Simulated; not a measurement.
A nudged elastic band was laid between two geometries of a periodic cell of 32 atoms, Ba₃Ti₃ClO₉ (surface BaTiO3(110), adsorbate Cl2).

All numbers below come from DFT PBE, scalar-relativistic, plane waves, PAW. Settings: PAW set soft_1, cutoff 420 eV, k mesh 1x2x1, gaussian smearing 0.05 eV, no spin polarisation.

```json
{"movable images": "7", "climbing image": "yes", "spring": "5.0 eV/Å²", "optimiser": "lbfgs", "start path": "IDPP", "force threshold": "0.05 eV/Å", "iteration limit": "49", "end points": "relaxation cut short", "atoms held": "1, 2, 5, 6, 7, 10, 11, 12, 15"}
```

Image 0:

```xyz
32
Lattice="9.7961 0.0000 0.0000 0.0000 6.9532 0.0000 0.0000 0.0000 16.2693" Properties=species:S:1:pos:R:3
Ba 0.000 0.000 1.000
Ti 3.265 5.885 1.000
O 2.369 7.007 1.950
O 7.353 6.864 1.807
O 4.866 6.867 1.000
Ba 6.531 4.635 1.000
Ti 0.000 3.567 1.000
O 8.913 4.656 2.024
O 4.101 4.527 1.812
O 1.601 4.549 1.000
Ba 3.265 2.318 1.000
Ti 6.531 1.249 1.000
O 5.694 2.338 2.042
O 0.852 2.242 1.794
O 8.132 2.231 1.000
Ba 4.490 0.547 5.364
Ti 7.939 6.180 3.964
O 6.961 7.362 4.813
O 1.972 7.397 5.283
O 9.525 7.318 3.481
Ba 1.315 4.976 5.921
Ti 4.558 3.917 3.828
O 3.633 5.144 4.551
O 8.637 5.142 5.189
O 6.348 4.730 3.451
Ba 7.931 2.746 4.429
Ti 1.395 1.460 3.976
O 0.630 2.800 4.787
O 5.322 3.103 5.474
O 3.279 2.383 3.542
Cl 4.292 3.441 6.931
Cl 2.575 4.207 8.741
```

Image 8:

```xyz
32
Lattice="9.7961 0.0000 0.0000 0.0000 6.9532 0.0000 0.0000 0.0000 16.2693" Properties=species:S:1:pos:R:3
Ba 0.000 0.000 1.000
Ti 3.265 5.885 1.000
O 2.352 7.035 1.931
O 7.291 6.937 1.919
O 4.866 6.867 1.000
Ba 6.531 4.635 1.000
Ti 0.000 3.567 1.000
O 8.884 4.732 1.956
O 4.053 4.625 1.925
O 1.601 4.549 1.000
Ba 3.265 2.318 1.000
Ti 6.531 1.249 1.000
O 5.626 2.423 1.927
O 0.812 2.270 1.830
O 8.132 2.231 1.000
Ba 4.911 -0.147 4.315
Ti 8.359 5.564 3.839
O 7.586 6.740 5.322
O 2.413 6.770 4.983
O 9.700 6.904 3.461
Ba 1.804 4.407 5.887
Ti 4.977 3.310 3.999
O 4.236 4.420 5.132
O 9.135 4.481 4.891
O 6.565 4.716 3.482
Ba 8.282 2.324 6.009
Ti 1.633 1.033 4.001
O 0.874 2.119 5.136
O 5.901 2.180 4.962
O 3.368 2.122 3.521
Cl 9.879 3.521 8.399
Cl 7.133 6.070 6.808
```

What changes between the two ends?

Contacts lost: Ba1–Ba26, Ti2–Ti22, Ba6–Ba26, Ti7–Ba26, O8–Ba26, Ti12–Ba26, Ba16–Cl31, O20–Ba26. Contacts made: Ti2–Ba16, Ba6–Ba16, O8–Ti17, Ti12–Ba16, Ba16–O25, Ba16–Cl32, O18–Cl32, Ba26–Cl31. The atom that moves furthest is Cl31, by 5.78 Å; four of its nearest neighbours are O29 1.82, Cl32 2.61, O23 3.00, Ti22 3.15 Å at the first end and Ba26 3.11, Ba21 3.17, O28 3.64, O24 3.71 Å at the last.

What energy profile does the band end with?

The run ended unconverged. The highest image is number 5 of 0 to 8, 1.70 eV above the first end and 1.82 eV above the last; the last end lies 0.12 eV below the first. The band didn't meet its force threshold, so its energies are provisional: the largest band force was still 0.33 eV/Å, and over the last iterations the top stayed at 1.70 eV. The end points aren't both relaxed to the band's threshold either. Limits of this set-up: coarse k mesh, thin slab, slab without dipole correction, no dispersion correction for a molecule that may bind weakly, a typed lattice constant that wasn't relaxed here.

```tsv
image	path coordinate (Å)	energy (eV)	Ba1–Ba26 (Å)	Ti2–Ti22 (Å)	Ba6–Ba26 (Å)
0	0.00	0.00	4.77	3.68	4.16
1	1.32	0.13	4.64	3.81	4.22
2	2.65	0.95	4.65	3.98	4.26
3	3.96	1.42	4.87	3.97	4.47
4	5.28	1.59	5.37	4.02	5.05
5	6.61	1.70	5.60	4.07	5.40
6	7.86	1.57	5.72	4.11	5.62
7	9.12	0.15	5.70	4.17	5.63
8	10.37	-0.12	5.73	4.31	5.79
```

The run took 79 min on 4 threads of Arm Neoverse V1 (shared host), peak memory 5.6 GiB.
